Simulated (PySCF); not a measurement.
**triplet H2Te: levels of theory compared**

We compute a comparison of 6 runs (U-wB97X/def2-TZVPPD, UB2PLYP/def2-TZVPPD, UBLYP/def2-TZVPPD, UCAM-B3LYP/def2-TZVPPD, UPBE/def2-TZVPPD, UPBE0/def2-TZVPPD) of triplet H2Te. The job is set up through a Python script.

The calculation is run with PySCF 2.14.0.

1 further run of the same task is left out (set aside as unsound or not needed).

## 1. Starting point

The species is H2Te (3 atoms), meant as a triplet with charge 0. As SMILES of the parent species, `[TeH2]`. The coordinates come from a PBE0-D4/def2-TZVP relaxation. That shape belongs to the parent species and isn't relaxed for this state.

Bond lengths: Te1–H2 1.656 Å, Te1–H3 1.656 Å. Angles: H2–Te1–H3 90.4°.

## 2. A single-point energy at U-wB97X/def2-TZVPPD (core potential) (run 1)

File input.py:

```python
from pyscf import gto, dft

mol = gto.M(
    atom='Te 0.579000 -0.464000 0.259000; H 0.251700 1.159200 0.266100; H -0.841600 -0.760100 -0.538300',
    ecp={'Te': 'def2-svp'},
    verbose=3,
    spin=2,
    charge=0,
    basis='def2-tzvppd',
    max_memory=1860,
)

mf = dft.UKS(mol, xc='wb97x')
mf.conv_tol = 1e-10
mf.grids.level = 5
mf.kernel()
if not mf.converged:
    mf = mf.newton().run(mf.mo_coeff, mf.mo_occ)

energy = mf.e_tot
print(f'total energy: {energy:.8f} hartree')
```

Command:

```
$ OMP_NUM_THREADS=1 python input.py
```

The log of the run:

```text
WARN: HOMO -0.519265411668086 >= LUMO -0.932688038014128

converged SCF energy = -269.109048196193  <S^2> = 2.0063312  2S+1 = 3.0042178
total energy: -269.10904820 hartree
```

Run time: 20 s. Hardware: 1 thread of Arm Neoverse V1, shared host; peak memory 0.47 GiB.

## 3. The energy at UB2PLYP/def2-TZVPPD (core potential) (run 2)

File calc.py:

```python
from pyscf import gto, dft, mp

molecule = gto.M(
    atom=[
    ('Te', (0.579000, -0.464000, 0.259000)),
    ('H', (0.251700, 1.159200, 0.266100)),
    ('H', (-0.841600, -0.760100, -0.538300)),
],
    verbose=3,
    spin=2,
    max_memory=1860,
    ecp={'Te': 'def2-svp'},
    basis='def2-tzvppd',
)

mf = dft.UKS(molecule, xc='0.53*HF + 0.47*B88, 0.73*LYP')
mf.conv_tol = 1e-10
mf.grids.level = 5
mf.kernel()
if not mf.converged:
    mf = mf.newton().run(mf.mo_coeff, mf.mo_occ)

pt = mp.MP2(mf, frozen=4).run()
energy = mf.e_tot + 0.27 * pt.e_corr
print('PT2 part  %.8f' % (0.27 * pt.e_corr))
print(f'total energy: {energy:.8f} hartree')
```

Command:

```
$ OMP_NUM_THREADS=1 python calc.py
```

The log of the run:

```text
WARN: HOMO -0.528623405355449 >= LUMO -0.907942211766982

WARN: HOMO 0.0215921439762807 >= LUMO 0.0113929016436689

WARN: HOMO -0.129939150173164 >= LUMO -0.137059428601234

converged SCF energy = -268.744577429284  <S^2> = 2.0105851  2S+1 = 3.0070484
E(UMP2) = -269.278145498329  E_corr = -0.5335680690451
E(SCS-UMP2) = -269.226063860495  E_corr = -0.48148643121125
PT2 part  -0.14406338
total energy: -268.88864081 hartree
```

Run time: 15 s. Hardware: 1 thread of Arm Neoverse V1, shared host; peak memory 0.48 GiB.

Run 3 isn't shown in full; the table further down has it.

## 4. A single-point energy at UCAM-B3LYP/def2-TZVPPD (core potential) (run 4)

File run.py:

```python
from pyscf import gto, dft

mol = gto.Mole()
mol.atom = [
    ('Te', (0.579000, -0.464000, 0.259000)),
    ('H', (0.251700, 1.159200, 0.266100)),
    ('H', (-0.841600, -0.760100, -0.538300)),
]
mol.basis = 'def2-tzvppd'
mol.max_memory = 1860
mol.verbose = 3
mol.spin = 2
mol.ecp = {'Te': 'def2-svp'}
mol.build()

mf = dft.UKS(mol)
mf.xc = 'cam-b3lyp'
mf.grids.level = 5
mf.conv_tol = 1e-10
mf.kernel()
if not mf.converged:
    mf = mf.newton().run(mf.mo_coeff, mf.mo_occ)

e_final = mf.e_tot
print('E(%s) = %.9f' % ('CAM-B3LYP', e_final))
```

Command:

```
$ OMP_NUM_THREADS=1 python run.py
```

The log of the run:

```text
WARN: HOMO -0.542634003937447 >= LUMO -0.931309513580155

WARN: HOMO 0.0226704123627091 >= LUMO 0.0110323282637657

WARN: HOMO -0.13700589005237 >= LUMO -0.142088955887068

converged SCF energy = -269.065219163823  <S^2> = 2.0069527  2S+1 = 3.0046315
E(CAM-B3LYP) = -269.065219164
```

Run time: 19 s. Hardware: 1 thread of Arm Neoverse V1, shared host; peak memory 0.47 GiB.

Run 5 isn't shown in full; the table further down has it.

## 5. A single-point energy at UPBE0/def2-TZVPPD (core potential) (run 6)

File run.py:

```python
from pyscf import gto, dft

system = gto.Mole()
system.atom = [
    ('Te', (0.579000, -0.464000, 0.259000)),
    ('H', (0.251700, 1.159200, 0.266100)),
    ('H', (-0.841600, -0.760100, -0.538300)),
]
system.verbose = 3
system.spin = 2
system.max_memory = 1860
system.basis = 'def2-tzvppd'
system.ecp = {'Te': 'def2-svp'}
system.build()

mf = dft.UKS(system)
mf.xc = 'pbe0'
mf.grids.level = 5
mf.conv_tol = 1e-10
mf.kernel()
if not mf.converged:
    mf = mf.newton().run(mf.mo_coeff, mf.mo_occ)

etot = mf.e_tot
print(f'total energy: {etot:.8f} hartree')
```

Command:

```
$ OMP_NUM_THREADS=1 python run.py
```

The log of the run:

```text
WARN: HOMO -0.568896062072485 >= LUMO -0.922615365582049

WARN: HOMO 0.0273887917039097 >= LUMO 0.00726784435566685

WARN: HOMO -0.119396231236665 >= LUMO -0.223533484898612

WARN: HOMO -0.0995983889167125 >= LUMO -0.162937200108748

WARN: HOMO -0.106100046612271 >= LUMO -0.166081903020024

WARN: HOMO -0.111404716676644 >= LUMO -0.173370736864617

WARN: HOMO -0.111513197027497 >= LUMO -0.173127550941962

WARN: HOMO -0.111345005160848 >= LUMO -0.173040868956709

WARN: HOMO -0.111349010124533 >= LUMO -0.173038224718833

WARN: HOMO -0.111342961596894 >= LUMO -0.173037938589395

WARN: HOMO -0.111343142510429 >= LUMO -0.173041253434906

WARN: HOMO -0.111342905054402 >= LUMO -0.17304097691084

WARN: HOMO -0.111342993943376 >= LUMO -0.173041075066754

converged SCF energy = -269.080893398286  <S^2> = 2.005625  2S+1 = 3.0037476
total energy: -269.08089340 hartree
```

Run time: 14 s. Hardware: 1 thread of Arm Neoverse V1, shared host; peak memory 0.47 GiB.

## 6. The series

| run | level | frozen core orbitals | energy (Eh) | dipole moment (D) | HOMO energy (eV) | ⟨S²⟩ | wall time |
| --- | --- | --- | --- | --- | --- | --- | --- |
| 1 | U-wB97X/def2-TZVPPD (core potential) | – | -269.109048 | 0.14 | -4.85 | 2.006 | 20 s |
| 2 | UB2PLYP/def2-TZVPPD (core potential) | 4 | -268.888641 | 0.17 | -3.71 | 2.011 | 15 s |
| 3 | UBLYP/def2-TZVPPD (core potential) | – | -269.017590 | 0.09 | -2.05 | 2.002 | 13 s |
| 4 | UCAM-B3LYP/def2-TZVPPD (core potential) | – | -269.065219 | 0.12 | -4.07 | 2.007 | 19 s |
| 5 | UPBE/def2-TZVPPD (core potential) | – | -269.061518 | 0.15 | -2.20 | 2.003 | 13 s |
| 6 | UPBE0/def2-TZVPPD (core potential) | – | -269.080893 | 0.18 | -3.03 | 2.006 | 14 s |

## 7. Results

| quantity | value |
| --- | --- |
| run 6: total energy | -269.08089 Eh |
| run 6: dipole moment | 0.18 D |
| run 6: HOMO energy (highest over α and β) | -3.03 eV |
| run 6: ⟨S²⟩ | 2.006 |

In words: The dipole moment (its size) runs from 0.09 D (UBLYP/def2-TZVPPD) to 0.18 D (UPBE0/def2-TZVPPD). Totals of different functionals can't be ranked against each other. All runs together took 93 s, the longest 20 s.
